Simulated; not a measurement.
# Co3O4: the cost of one run

Computed with an electronic-structure code (DFT PBE+U (U_eff = 3.3 eV on Co 3d), scalar-relativistic, plane waves, PAW, unless a step's input says otherwise).

The COD entry's cell or inner coordinates are ideal or old and differ from later refinements, so a difference from it is no clean test against experiment.

### Step 1. The starting structure

Symmetry: Fd-3m, No. 227, cubic system. Conventional cell: a = 8.065 Å, b = 8.065 Å, c = 8.065 Å, α = 90.00°, β = 90.00°, γ = 90.00°. Co (site symmetry -3m) is surrounded by 6 O at 1.91 Å. Around Co (site symmetry -43m) lie 4 O at 1.94 Å. Around O (site symmetry 3m) lie 4 Co at 1.91 to 1.94 Å.

Coordinates:

```
Co O
1.0
     0.00000    4.03250    4.03250
     4.03250    0.00000    4.03250
     4.03250    4.03250    0.00000
Co O
6 8
Cartesian
  5.0406 5.0406 5.0406
  5.0406 3.0244 3.0244
  3.0244 3.0244 5.0406
  3.0244 5.0406 3.0244
  0.0000 0.0000 0.0000
  2.0162 2.0162 2.0162
  3.1344 3.1344 3.1344
  6.9469 5.1506 5.1506
  4.9306 4.9306 3.1344
  5.1506 6.9469 5.1506
  3.1344 4.9306 4.9306
  6.9469 6.9469 6.9469
  4.9306 3.1344 4.9306
  5.1506 5.1506 6.9469
```

At PBE+U (U_eff = 3.3 eV on Co 3d), an earlier run found 7.92 GPa for this cell of 9.368 Å³/atom (8×8×8 mesh). The cell is compressed at this level.

### Step 2. Coarse mesh, to find the state of the open shells

input.yaml

```yaml
crystal:
  lattice:
    - [0.0, 4.0325, 4.0325]
    - [4.0325, 0.0, 4.0325]
    - [4.0325, 4.0325, 0.0]
  atoms:
    - { symbol: Co, position: [0.625, 0.625, 0.625], spin: 4.0 }
    - { symbol: Co, position: [0.125, 0.625, 0.625], spin: 4.0 }
    - { symbol: Co, position: [0.625, 0.625, 0.125], spin: 4.0 }
    - { symbol: Co, position: [0.625, 0.125, 0.625], spin: 4.0 }
    - { symbol: Co, position: [0.0, 0.0, 0.0], spin: -4.0 }
    - { symbol: Co, position: [0.25, 0.25, 0.25], spin: -4.0 }
    - { symbol: O, position: [0.388639738, 0.388639738, 0.388639738] }
    - { symbol: O, position: [0.4159192141, 0.861360262, 0.861360262] }
    - { symbol: O, position: [0.388639738, 0.388639738, 0.8340807859] }
    - { symbol: O, position: [0.861360262, 0.4159192141, 0.861360262] }
    - { symbol: O, position: [0.8340807859, 0.388639738, 0.388639738] }
    - { symbol: O, position: [0.861360262, 0.861360262, 0.861360262] }
    - { symbol: O, position: [0.388639738, 0.8340807859, 0.388639738] }
    - { symbol: O, position: [0.861360262, 0.861360262, 0.4159192141] }
basis:
  ecutwfc: 420
  ecutrho_ratio: 4
kpoints:
  mp_grid: { grid: [3, 3, 3] }
hamiltonian:
  xc: pbe
  hubbard: { sites: [{ species: Co, l: d, u_eff: 3.3 }] }
scf:
  occupations: { method: gaussian, width: 0.05 }
output:
  forces: true
  stress: true
  eigenvalues: true
  populations: true
  hubbard: { sites: [{ species: Co, l: d }] }
magnetization:
  spin_polarized: true
```

Command:

```sh
$ dft run input.yaml --threads 4 --pin off --max-ram 10240MiB --backend cpu --events-out ev --progress --plain --runs-dir out
```

**Question.** How long does this run take on 4 threads of Arm Neoverse V1, shared host, and how much memory does it need?

About 3.3 min, with a peak of 1.7 GiB.
